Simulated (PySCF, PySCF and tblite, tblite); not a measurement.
# C₆H₆N₂O: a path driven as rotation about a bond, and NMR exchange, part 2 of 2

PySCF and tblite. Atoms count from 0. Earlier steps stand in the parts before.

## 10. Single-point energy: PBE0/pcSseg-1

The job: settings as JSON, then the geometry in Å.

```
{"job": {"kind": "sp", "xc": "PBE0", "basis": "pcSseg-1", "pop": false}, "charge": 0, "multiplicity": 1}
C     -1.063410     2.021242     0.854823
N     -1.604905     0.699895     0.570582
C     -1.164164     0.160342    -0.678134
O     -1.915058    -0.082510    -1.577932
C      0.264379    -0.058211    -0.748987
C      1.456025    -0.228228    -0.758977
C      2.893453    -0.416617    -0.738329
C      3.432599     0.128477     0.488827
N      3.832691     0.566704     1.464227
H      0.032607     2.043786     0.927698
H     -1.488317     2.366392     1.794982
H     -1.377721     2.698221     0.061275
H     -1.366554     0.058542     1.322735
H      3.129926    -1.484692    -0.795185
H      3.349763     0.093717    -1.593454
```

What it wrote:

```text
coarse grid: 13448 points
cycle   1  E = -416.0890262980  dE =  1.571e+00  |g| = 9.281e-01  |ddm| = 3.945e+00
cycle   2  E = -415.4079859909  dE =  6.810e-01  |g| = 2.037e+00  |ddm| = 3.430e+00
cycle   3  E = -416.2632738034  dE = -8.553e-01  |g| = 2.078e-01  |ddm| = 2.634e+00
cycle   4  E = -416.2713961245  dE = -8.122e-03  |g| = 1.076e-01  |ddm| = 2.831e-01
cycle   5  E = -416.2733014190  dE = -1.905e-03  |g| = 5.793e-02  |ddm| = 1.039e-01
cycle   6  E = -416.2740429529  dE = -7.415e-04  |g| = 1.254e-02  |ddm| = 5.776e-02
cycle   7  E = -416.2740746589  dE = -3.171e-05  |g| = 4.879e-03  |ddm| = 1.141e-02
cycle   8  E = -416.2740787950  dE = -4.136e-06  |g| = 1.929e-03  |ddm| = 4.910e-03
final grid: 132672 points
cycle   9  E = -416.3361271326  dE = -1.504e-05  |g| = 1.268e-02  |ddm| = 6.082e-02
cycle  10  E = -416.3360323122  dE =  9.482e-05  |g| = 2.558e-02  |ddm| = 3.808e-02
cycle  11  E = -416.3361583966  dE = -1.261e-04  |g| = 2.437e-03  |ddm| = 2.619e-02
cycle  12  E = -416.3361595924  dE = -1.196e-06  |g| = 5.821e-04  |ddm| = 2.050e-03
cycle  13  E = -416.3361596521  dE = -5.977e-08  |g| = 2.662e-04  |ddm| = 5.826e-04
cycle  14  E = -416.3361596669  dE = -1.475e-08  |g| = 7.037e-05  |ddm| = 2.286e-04
cycle  15  E = -416.3361596679  dE = -1.017e-09  |g| = 2.443e-05  |ddm| = 1.164e-04
cycle  16  E = -416.3361596680  dE = -1.113e-10  |g| = 9.308e-06  |ddm| = 2.493e-05
converged SCF energy = -416.3361596680
```

Run time: 40 s. Hardware: 1 thread of Intel Xeon at 2.50GHz, shared host; peak memory 0.63 GiB.

This run: HOMO -7.40 eV, LUMO -2.03 eV; dipole 2.26 D.

## 11. The path in numbers

The job: settings as JSON, then the geometry in Å.

```
{"job": {"smiles": "CNC(=O)C#CCC#N", "charge": 0, "mult": 1, "motion": "rotation", "what": "amide", "atoms": [2, 1], "drives": [{"terms": [["t", [3, 2, 1, 0], 0.25], ["t", [3, 2, 1, 12], 0.25], ["t", [4, 2, 1, 0], 0.25], ["t", [4, 2, 1, 12], 0.25]], "by": 180, "n": 12}], "flip": [2, 1], "study": "path", "level": {"kind": "nmr", "xc": "PBE0", "basis": "pcSseg-1"}, "fields": [100, 500, 900], "first": 3, "seed": 871, "kind": "path"}, "charge": 0, "multiplicity": 1}
C     -3.081887     0.190582     0.743856
N     -1.657907     0.178971     0.524130
C     -1.091939    -0.489215    -0.508036
O     -1.704676    -1.130974    -1.333837
C      0.351180    -0.359338    -0.528560
C      1.544966    -0.340211    -0.664802
C      2.991207    -0.253899    -0.749625
C      3.482033     0.686884     0.232821
N      3.850681     1.432623     1.015133
H     -3.472003     1.209450     0.702554
H     -3.327990    -0.247581     1.713236
H     -3.538503    -0.403182    -0.046737
H     -1.070394     0.689587     1.164420
H      3.434416    -1.237370    -0.559135
H      3.286401     0.081665    -1.749605
```

What it wrote:

```text
stationary points (kcal/mol above the start)
  n  kind          group   xTB      DFT    lowest mode
  0  minimum      C1       0.00     0.00      20.5
  1  saddle       C1      18.40    21.32    -209.6
  2  saddle       C1      19.32    21.56    -189.9
  3  minimum      Cs      -0.03     1.75      21.4

GFN2-xTB energies: T/K, barrier G, reaction G (kcal/mol), k forward, k back (1/s)
 150.00    17.95     0.01   2.29e-14   4.79e-14
 200.00    17.98     0.01   9.97e-08   2.05e-07
 250.00    18.04     0.01   0.000984    0.00202
 298.15    18.10     0.02       0.38      0.782
 350.00    18.19     0.03       37.4       77.6
 400.00    18.29     0.04   1.02e+03   2.13e+03
 500.00    18.51     0.06   1.06e+05   2.25e+05

PBE0/pcSseg-1 + D3(BJ) energies: T/K, barrier G, reaction G (kcal/mol), k forward, k back (1/s)
 150.00    20.86     1.79   1.67e-18   1.36e-15
 200.00    20.89     1.79   8.43e-11   1.52e-08
 250.00    20.95     1.79   3.58e-06   0.000263
 298.15    21.02     1.80    0.00351      0.145
 350.00    21.10     1.80      0.705       18.9
 400.00    21.20     1.81         32        627
 500.00    21.42     1.84   6.73e+03   8.58e+04
```

Barriers by level (kcal/mol; entropies in cal/(mol K)). Zero-point and thermal terms come from xTB in every row. ΔG‡ leaves symmetry out; the rate counts one path and all 2 saddles; effective ΔG‡, where given, is the barrier that would give that rate by Eyring's equation alone:

| level | ΔE‡ | with zero-point | ΔH‡ | ΔS‡ | ΔG‡ (298 K) | ΔE of reaction | k at 298 K (1/s) | effective ΔG‡ |
| --- | --- | --- | --- | --- | --- | --- | --- | --- |
| GFN2-xTB | 18.40 | 17.97 | 17.52 | -2.0 | 18.10 | -0.03 | 0.38 | 18.03 |
| PBE0/pcSseg-1 + D3(BJ) | 21.32 | 20.88 | 20.43 | -2.0 | 21.02 | 1.75 | 0.0035 | 20.80 |

Sites that the driver pairs across this motion, and where their lines would merge (no couplings; faster rotations or exchange between molecules can average them sooner):

| nucleus | sites: shielding (ppm) | proton frequency (MHz) | spread (Hz) | coalescence (K) | lines at 298 K |
| --- | --- | --- | --- | --- | --- |
| ¹⁷O | O3: -77.9; O3 (end): -97.3 | 900 | 2362 | not given | – |
| ¹³C | C5: 106.4; C5 (end): 98.4 | 900 | 1802 | not given | – |
| ¹³C | C0: 160.9; C0 (end): 155.7 | 900 | 1181 | not given | – |
| ¹³C | C4: 101.3; C4 (end): 104.2 | 900 | 676 | not given | – |
| ¹³C | C2: 33.7; C2 (end): 31.4 | 900 | 530 | not given | – |
| ¹H | H12: 26.71; H12 (end): 27.30 | 900 | 527 | not given | – |
| ¹⁵N | N1: 136.5; N1 (end): 140.7 | 900 | 387 | not given | – |
| ¹H | H9, H10, H11: 28.54; H9, H10, H11 (end): 28.34 | 900 | 182 | not given | – |

A dash: the driver gave no coalescence for this row (it judged the minor form too scarce).

Rows that set an atom against itself at the end compare its shielding in the two forms.

Lines of quadrupolar nuclei are broad, so their coalescence could hardly be seen.

## 12. Summary of results

This closing draws on all 2 parts.

| quantity | value |
| --- | --- |
| barrier (PBE0/pcSseg-1 + D3(BJ)) | ΔE‡ 21.3, ΔG‡(298 K) 21.0 kcal/mol |
| barrier (GFN2-xTB) | ΔE‡ 18.4 kcal/mol |
| rate at 298 K | 0.0035 s⁻¹ |
| end of the path | 1.8 kcal/mol from the start |
| stages that failed or stayed incomplete | 1 |

What this shows: DFT puts the top 21.3 kcal/mol above the start (xTB: 18.4); the rate from the DFT barrier is 0.0035 s⁻¹ at 298 K. An error of 1.4 kcal/mol changes that rate tenfold.
